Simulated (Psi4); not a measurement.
**CH2ClI (chloroiodomethane): PBE0/def2-TZVPD (density fitting, core potential, sweep point 3)**

Aim: the vertical ionisation energy of CH2ClI (chloroiodomethane) at PBE0/def2-TZVPD (density fitting, core potential, sweep point 3), from 2 runs. 

The results are computed with Psi4 1.11.

4 further runs of the same task are left out: 4 set aside as unsound or not needed.

### 1 Starting point

The species is CH2ClI (5 atoms), meant as a singlet with charge 0. SMILES: `ClCI`. The shape is that of a PBE0-D4/def2-TZVP optimisation.

Bond lengths: Cl1–C2 1.754 Å, C2–I3 2.135 Å, C2–H4 1.085 Å, C2–H5 1.085 Å. Angles: Cl1–C2–I3 113.9°, Cl1–C2–H4 109.1°, Cl1–C2–H5 109.1°, I3–C2–H4 106.6°, I3–C2–H5 106.6°, H4–C2–H5 111.6°.

### 2 A single-point energy at PBE0/def2-TZVPD (density fitting, core potential, sweep point 3)

File ch2cli.dat:

```
memory 1.6 GB

molecule {
  0 1
  Cl    -2.80068750     0.36615333     1.64037676
  C     -0.11457409     0.19301663    -0.29307762
  I      2.93638873    -1.89048202     1.32823180
  H      0.58727019     2.08822296    -0.63462672
  H     -0.60835953    -0.75691090    -2.04090421
  units au
  symmetry c1
}

set puream true
set scf_type df
set dft_radial_points 35
set dft_spherical_points 110

e, wfn = energy("pbe0/def2-TZVPD", return_wfn=True)
```

On the command line:

```sh
psi4 ch2cli.dat ch2cli.out -n 1
```

ch2cli.out:

```text
[...]
    !!!  WARNING: ECP capability is in beta. Please check occupations closely.  !!!
[...]
  Running in c1 symmetry.
[...]
  Nuclear repulsion =  160.591349074183597
[...]
  Multiplicity = 1
[...]
  Nalpha       = 25
  Nbeta        = 25
[...]
    Number of basis functions: 160
[...]
   @DF-RKS iter   1:  -796.05425691129824   -1.22881e+00   8.52702e-03 DIIS/ADIIS
[...]
   @DF-RKS iter  10:  -797.05695657106912   -8.37479e-08   7.87205e-07 DIIS
[...]
    Orbital Energies [Eh]
    ---------------------
    Doubly Occupied:
       1A   -101.721118     2A    -10.335549     3A     -9.545368
       4A     -7.279682     5A     -7.270786     6A     -7.270392
       7A     -6.908619     8A     -4.923627     9A     -4.911602
      10A     -4.911217    11A     -1.950545    12A     -1.946551
      13A     -1.946186    14A     -1.935805    15A     -1.935782
      16A     -0.908065    17A     -0.757799    18A     -0.663199
      19A     -0.504225    20A     -0.468040    21A     -0.424264
      22A     -0.334325    23A     -0.325130    24A     -0.283092
      25A     -0.281592
[...]
  @DF-RKS Final Energy:  -797.05695657106912
   => Energetics <=
    Nuclear Repulsion Energy =            160.5913490741835972
    One-Electron Energy =               -1525.6865187114826767
    Two-Electron Energy =                 610.8489385396344460
    DFT Exchange-Correlation Energy =     -42.8107254734045313
    Empirical Dispersion Energy =           0.0000000000000000
    VV10 Nonlocal Energy =                  0.0000000000000000
    Total Energy =                       -797.0569565710691222
[...]
 Multipole Moments:
 ------------------------------------------------------------------------------------
     Multipole            Electronic (a.u.)      Nuclear  (a.u.)        Total (a.u.)
 ------------------------------------------------------------------------------------
 L = 1.  Multiply by 2.5417464519 to convert [e a0] to [Debye]
 Dipole X            :         52.6807875          -52.6038007            0.0769868
 Dipole Y            :        -24.7567414           24.9717911            0.2150497
 Dipole Z            :          5.2974871           -5.7980281           -0.5005410
 Magnitude           :                                                    0.5501951
[...]
```

Wall time 7.5 s (1 thread of Intel Xeon at 2.70GHz, shared host); peak memory 0.38 GiB.

### 3 The doublet cation

File ch2cli.in:

```
memory 1600 mb

molecule {
  1 2
  Cl    -2.80068750     0.36615333     1.64037676
  C     -0.11457409     0.19301663    -0.29307762
  I      2.93638873    -1.89048202     1.32823180
  H      0.58727019     2.08822296    -0.63462672
  H     -0.60835953    -0.75691090    -2.04090421
  units bohr
  symmetry c1
}

set reference uks
set puream true
set scf_type df
set dft_radial_points 35
set dft_spherical_points 110
set maxiter 100

e = energy('pbe0/def2-TZVPD')
```

On the command line:

```sh
psi4 ch2cli.in ch2cli.out -n 1
```

ch2cli.out:

```text
[...]
    !!!  WARNING: ECP capability is in beta. Please check occupations closely.  !!!
[...]
  Running in c1 symmetry.
[...]
  Nuclear repulsion =  160.591349074183597
[...]
  Multiplicity = 2
[...]
  Nalpha       = 25
  Nbeta        = 24
[...]
    Number of basis functions: 160
[...]
   @DF-UKS iter   1:  -795.36544635387588   -5.40003e-01   9.30695e-03 DIIS/ADIIS
[...]
   @DF-UKS iter  11:  -796.69305007176342   -1.96289e-07   7.78421e-07 DIIS
[...]
   @S^2 Observed:                7.541807117E-01
[...]
    Orbital Energies [Eh]
    ---------------------
    Alpha Occupied:
       1A   -101.916556     2A    -10.555413     3A     -9.739534
       4A     -7.474342     5A     -7.464757     6A     -7.464531
       7A     -7.207276     8A     -5.223288     9A     -5.215109
      10A     -5.203525    11A     -2.251128    12A     -2.250016
      13A     -2.240034    14A     -2.233812    15A     -2.232089
      16A     -1.111718    17A     -1.018773    18A     -0.896710
      19A     -0.721438    20A     -0.671806    21A     -0.653579
      22A     -0.584101    23A     -0.548262    24A     -0.521260
      25A     -0.519456
    Alpha Virtual:
[...]
  @DF-UKS Final Energy:  -796.69305007176342
   => Energetics <=
    Nuclear Repulsion Energy =            160.5913490741835972
    One-Electron Energy =               -1513.4670701708437264
    Two-Electron Energy =                 598.7673049541101591
    DFT Exchange-Correlation Energy =     -42.5846339292135525
    Empirical Dispersion Energy =           0.0000000000000000
    VV10 Nonlocal Energy =                  0.0000000000000000
    Total Energy =                       -796.6930500717634231
[...]
 Multipole Moments:
 ------------------------------------------------------------------------------------
     Multipole            Electronic (a.u.)      Nuclear  (a.u.)        Total (a.u.)
 ------------------------------------------------------------------------------------
 L = 1.  Multiply by 2.5417464519 to convert [e a0] to [Debye]
 Dipole X            :         52.8021020          -52.6038007            0.1983013
 Dipole Y            :        -24.7425848           24.9717911            0.2292063
 Dipole Z            :          5.1618706           -5.7980281           -0.6361575
 Magnitude           :                                                    0.7046668
[...]
```

Wall time 9 s (1 thread of Intel Xeon at 2.70GHz, shared host); peak memory 0.38 GiB.

### 4 What came out

At PBE0/def2-TZVPD (density fitting, core potential, sweep point 3):

| quantity | value |
| --- | --- |
| singlet CH2ClI: total energy | -797.05696 Eh |
| singlet CH2ClI: dipole moment | 1.40 D |
| singlet CH2ClI: HOMO energy | -7.66 eV |
| singlet CH2ClI: LUMO energy | -1.52 eV |
| singlet CH2ClI: HOMO–LUMO gap | 6.15 eV |
| doublet cation: total energy | -796.69305 Eh |
| doublet cation: HOMO energy (highest over α and β) | -14.03 eV |
| doublet cation: LUMO energy (lowest over α and β) | -12.10 eV |
| doublet cation: ⟨S²⟩ | 0.754 |
| vertical ionisation energy (to the doublet cation) | 9.902 eV |

**Reading.** Removing an electron at fixed nuclei costs 9.90 eV (955 kJ/mol). The negative HOMO energy of the first species, 7.66 eV, lies 2.24 eV below that difference.
